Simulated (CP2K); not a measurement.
# C2H5OSi (SMILES C=C[SiH2][O]) at PM3

Aim: the vertical doublet–quartet gap of C2H5OSi at PM3, from 2 runs. 

The results are computed with CP2K 2026.2.

5 further runs of the same task are left out: 5 that didn't finish.

## (1) The structure to begin with

C2H5OSi has 9 atoms, charge 0, and is taken as a doublet. As SMILES, `C=C[SiH2][O]`. The coordinates come from a GFN2-xTB relaxation.

Bond lengths: C1–C2 1.298 Å, C2–Si3 2.013 Å, Si3–O4 1.523 Å, C1–H5 1.085 Å, C1–H6 1.076 Å, C2–H7 1.072 Å, Si3–H8 1.466 Å, Si3–H9 1.480 Å. Some angles: C1–C2–Si3 120.1°, C2–Si3–O4 107.7°, C1–C2–H7 128.7°, Si3–C2–H7 111.2°, C2–C1–H5 121.7°, C2–C1–H6 122.5°, C2–Si3–H8 99.2°, C2–Si3–H9 91.0°, O4–Si3–H8 121.2°, O4–Si3–H9 119.9°.

## (2) Energy and gradient at PM3

calc.inp reads:

```
&GLOBAL
   PROJECT_NAME calc
   RUN_TYPE ENERGY_FORCE
   PRINT_LEVEL MEDIUM
&END GLOBAL

&FORCE_EVAL
   METHOD QS
   &DFT
      CHARGE 0
      MULTIPLICITY 2
      SPIN_POLARIZED T
      # Quickstep
      &QS
         METHOD PM3
         EPS_DEFAULT 1.0E-10
         &SE
            &COULOMB
               CUTOFF [angstrom] 50
               RC_RANGE [angstrom] 0
            &END COULOMB
            &EXCHANGE
               CUTOFF [angstrom] 50
               RC_RANGE [angstrom] 0
            &END EXCHANGE
         &END SE
      &END QS
      # isolated system
      &POISSON
         PERIODIC NONE
         POISSON_SOLVER ANALYTIC
      &END POISSON
      # SCF settings
      &SCF
         SCF_GUESS ATOMIC
         EPS_SCF 1.0E-06
         MAX_SCF 50
         &OT ON
            MINIMIZER CG
            PRECONDITIONER FULL_ALL
         &END OT
         &OUTER_SCF
            EPS_SCF 1.0E-06
            MAX_SCF 5
         &END OUTER_SCF
      &END SCF
      # extra output
      &PRINT
         &MOMENTS
            PERIODIC F
            REFERENCE COM
            MAX_MOMENT 1
         &END MOMENTS
         &MO_CUBES
            NLUMO 1
            NHOMO -1
            WRITE_CUBE F
         &END MO_CUBES
         &HIRSHFELD OFF
         &END HIRSHFELD
      &END PRINT
   &END DFT
   &SUBSYS
      &CELL
         ABC [angstrom] 15.3 16.3 15.5
         PERIODIC NONE
      &END CELL
      &COORD
         C     -0.223830     1.247920    -0.820320
         C      0.549590     0.294740    -0.399390
         Si    -0.174600    -1.126770     0.828830
         O     -1.688760    -1.147470     0.669210
         H      0.125740     1.998650    -1.520730
         H     -1.252120     1.336620    -0.514670
         H      1.579140     0.113310    -0.636900
         H      0.650820    -2.257510     0.393000
         H      0.434020    -0.459480     2.000950
      &END COORD
      &TOPOLOGY
         &CENTER_COORDINATES
         &END CENTER_COORDINATES
      &END TOPOLOGY
   &END SUBSYS
   &PRINT
      &FORCES ON
      &END FORCES
   &END PRINT
&END FORCE_EVAL
```

Launch:

```console
$ OMP_NUM_THREADS=1 cp2k.psmp -i calc.inp -o calc.out
```

The program printed:

```text
CP2K| version string:                                       CP2K version 2026.2
[...]
 GLOBAL| Method name                                                        CP2K
[...]
 GLOBAL| Run type                                                   ENERGY_FORCE
[...]
                             - Atoms:                                          9
[...]
                             - Spherical basis functions:                     21
[...]
 Number of electrons:                                                         12
[...]
     1 OT CG       0.15E+00    0.0     0.19946178       -20.4439203804 -2.04E+01
[...]
    38 OT CG       0.13E+01    0.0     0.00000099       -24.9106392976 -9.26E-10
  *** SCF run converged in    38 steps ***
  Core-core repulsion energy [eV]:                           1190.32090783622129
  Core Hamiltonian energy [eV]:                             -1050.22975262702926
  Two-electron integral energy [eV]:                        -1635.88824649575781
  Electronic energy [eV]:                                   -1868.17387587490839
  Total energy [eV]:                                         -677.85296803868687
  Atomic reference energy [eV]:                               678.35758113891347
  Heat of formation [kcal/mol]:                                11.63665545634838
[...]
 SE_DIPOLE| Moment [Debye]         -1.31797822       0.52618484      -0.97246039
 SE_DIPOLE| Derivative [a.u.]       0.00000000       0.00000000       0.00000000
 *** WARNING in qs_scf_post_se.F:140 :: Printing of MO cube files not ***
 *** implemented for Semi-Empirical method.                           ***
 ENERGY| Total FORCE_EVAL ( QS ) energy [hartree]            -24.910639297924007
 FORCES| Atomic forces [hartree/bohr]
 FORCES|   Atom     x               y               z               |f|
 FORCES|      1 -3.63587095E-03  1.90203894E-02 -1.34098352E-02   2.35545845E-02
 FORCES|      2 -5.87004041E-03 -4.45345876E-02  3.02876381E-02   5.41768206E-02
 FORCES|      3  9.75377058E-02  3.97658983E-02 -3.03428185E-02   1.09615771E-01
 FORCES|      4 -8.82359202E-02 -7.06551101E-03 -4.88346349E-04   8.85197014E-02
 FORCES|      5 -2.22868768E-03  3.91638004E-03 -6.78171711E-04   4.55686276E-03
 FORCES|      6 -7.19754364E-03  1.88584400E-03  8.42929752E-04   7.48809539E-03
 FORCES|      7  9.79340715E-03  3.01342846E-03 -5.49214052E-03   1.16256261E-02
 FORCES|      8  1.47497787E-03 -1.22851165E-02  4.40907763E-03   1.31354335E-02
 FORCES|      9 -1.63802794E-03 -3.71672503E-03  1.48716668E-02   1.54163437E-02
 FORCES| Sum    -2.08166817E-16  1.38777878E-16 -4.96130914E-16
 FORCES| Total atomic force                                       5.55642517E-16
[...]
```

Run time: 2.2 s. Hardware: 1 thread of Arm Neoverse V1, shared host.

## (3) The quartet

gas.inp reads:

```
&FORCE_EVAL
  METHOD QUICKSTEP
  &DFT
    CHARGE 0
    MULTIPLICITY 4
    UNRESTRICTED_KOHN_SHAM T
    &QS
      METHOD PM3
      EPS_DEFAULT 1.0E-10
      &SE
        &COULOMB
          CUTOFF [angstrom] 50
          RC_RANGE [angstrom] 0
        &END
        &EXCHANGE
          CUTOFF [angstrom] 50
          RC_RANGE [angstrom] 0
        &END
      &END
    &END
    &POISSON
      PERIODIC NONE
      POISSON_SOLVER ANALYTIC
    &END
    &SCF
      SCF_GUESS ATOMIC
      EPS_SCF 1.0E-06
      MAX_SCF 150
      ADDED_MOS 4
      &DIAGONALIZATION
        ALGORITHM STANDARD
      &END
      &MIXING
        METHOD DIRECT_P_MIXING
        ALPHA 0.4
      &END
    &END
    &PRINT
      &MOMENTS
        PERIODIC F
        REFERENCE COM
        MAX_MOMENT 1
      &END
      &MO ON
        ENERGIES T
        OCCUPATION_NUMBERS T
        NDIGITS 6
        &EACH
          QS_SCF 0
        &END
        ADD_LAST NUMERIC
      &END
      &HIRSHFELD OFF
      &END
    &END
  &END
  &SUBSYS
    &CELL
      ABC [angstrom] 15.3 16.3 15.5
      PERIODIC NONE
    &END
    &COORD
      C     -0.223830     1.247920    -0.820320
      C      0.549590     0.294740    -0.399390
      Si    -0.174600    -1.126770     0.828830
      O     -1.688760    -1.147470     0.669210
      H      0.125740     1.998650    -1.520730
      H     -1.252120     1.336620    -0.514670
      H      1.579140     0.113310    -0.636900
      H      0.650820    -2.257510     0.393000
      H      0.434020    -0.459480     2.000950
    &END
    &TOPOLOGY
      &CENTER_COORDINATES
      &END
    &END
  &END
  &PRINT
    &FORCES ON
    &END
  &END
&END

&GLOBAL
  PROJECT_NAME gas
  RUN_TYPE ENERGY_FORCE
  PRINT_LEVEL MEDIUM
&END
```

Launch:

```console
$ OMP_NUM_THREADS=1 cp2k.psmp gas.inp > gas.out
```

The program printed:

```text
CP2K| version string:                                       CP2K version 2026.2
[...]
 GLOBAL| Method name                                                        CP2K
[...]
 GLOBAL| Run type                                                   ENERGY_FORCE
[...]
                             - Atoms:                                          9
[...]
                             - Spherical basis functions:                     21
[...]
 Number of electrons:                                                         13
[...]
     1 P_Mix/Diag. 0.40E+00    0.0     0.49403001       -19.4598560622 -1.95E+01
[...]
    63 DIIS/Diag.  0.36E-06    0.0     0.00000068       -24.7895137046 -2.05E-12
  *** SCF run converged in    63 steps ***
  Core-core repulsion energy [eV]:                           1190.32090783622129
  Core Hamiltonian energy [eV]:                             -1043.86853793746081
  Two-electron integral energy [eV]:                        -1642.01868586165892
  Electronic energy [eV]:                                   -1864.87788086829005
  Total energy [eV]:                                         -674.55697303206887
  Atomic reference energy [eV]:                               678.35758113891347
  Heat of formation [kcal/mol]:                                87.64411198221927
[...]
 SE_DIPOLE| Moment [Debye]         -0.36753759      -1.22225986       1.25653698
 SE_DIPOLE| Derivative [a.u.]       0.00000000       0.00000000       0.00000000
 ENERGY| Total FORCE_EVAL ( QS ) energy [hartree]            -24.789513704560605
 FORCES| Atomic forces [hartree/bohr]
 FORCES|   Atom     x               y               z               |f|
 FORCES|      1 -1.19695549E-02  1.17408970E-02 -5.71667306E-03   1.77143800E-02
 FORCES|      2  1.52782999E-02 -7.86157722E-03  5.22098385E-03   1.79579931E-02
 FORCES|      3  8.03591156E-03  7.57569501E-03 -1.35988267E-02   1.75184223E-02
 FORCES|      4 -3.51591369E-02 -5.93770195E-03 -1.70807333E-03   3.56978813E-02
 FORCES|      5 -1.52333076E-03  2.66910731E-03 -2.87285837E-03   4.20689739E-03
 FORCES|      6 -7.24991571E-03  4.75720291E-03  1.71150535E-03   8.83863722E-03
 FORCES|      7  9.38952323E-03 -6.55048566E-03  2.32011076E-03   1.16813922E-02
 FORCES|      8  1.14037166E-02 -2.30397738E-02 -8.87933377E-03   2.71977664E-02
 FORCES|      9  1.17944870E-02  1.66466363E-02  2.35231653E-02   3.11377541E-02
 FORCES| Sum    -5.13478149E-16  7.28583860E-17 -3.46944695E-17
 FORCES| Total atomic force                                       5.19780588E-16
[...]
```

Wall time 0.4 s (1 thread of Arm Neoverse V1, shared host).

## (4) What came out

At PM3:

| quantity | value |
| --- | --- |
| doublet: total energy | -24.91064 Eh |
| doublet: dipole moment | 1.72 D |
| doublet: heat of formation at this unrelaxed shape | 11.6 kcal/mol |
| doublet: largest force on an atom | 5.637 eV/Å |
| quartet: total energy | -24.78951 Eh |
| quartet: dipole moment | 1.79 D |
| quartet: HOMO energy (highest over α and β) | -5.79 eV |
| quartet: LUMO energy (lowest over α and β) | -2.68 eV |
| quartet: heat of formation at this unrelaxed shape | 87.6 kcal/mol |
| quartet: largest force on an atom | 1.836 eV/Å |
| vertical energy of the quartet above the doublet | 3.296 eV |

**Reading.** At this shape the quartet lies 3.30 eV (76 kcal/mol) above the doublet. The largest force (doublet) is 5.64 eV/Å: the shape isn't a stationary point for this species at this level.
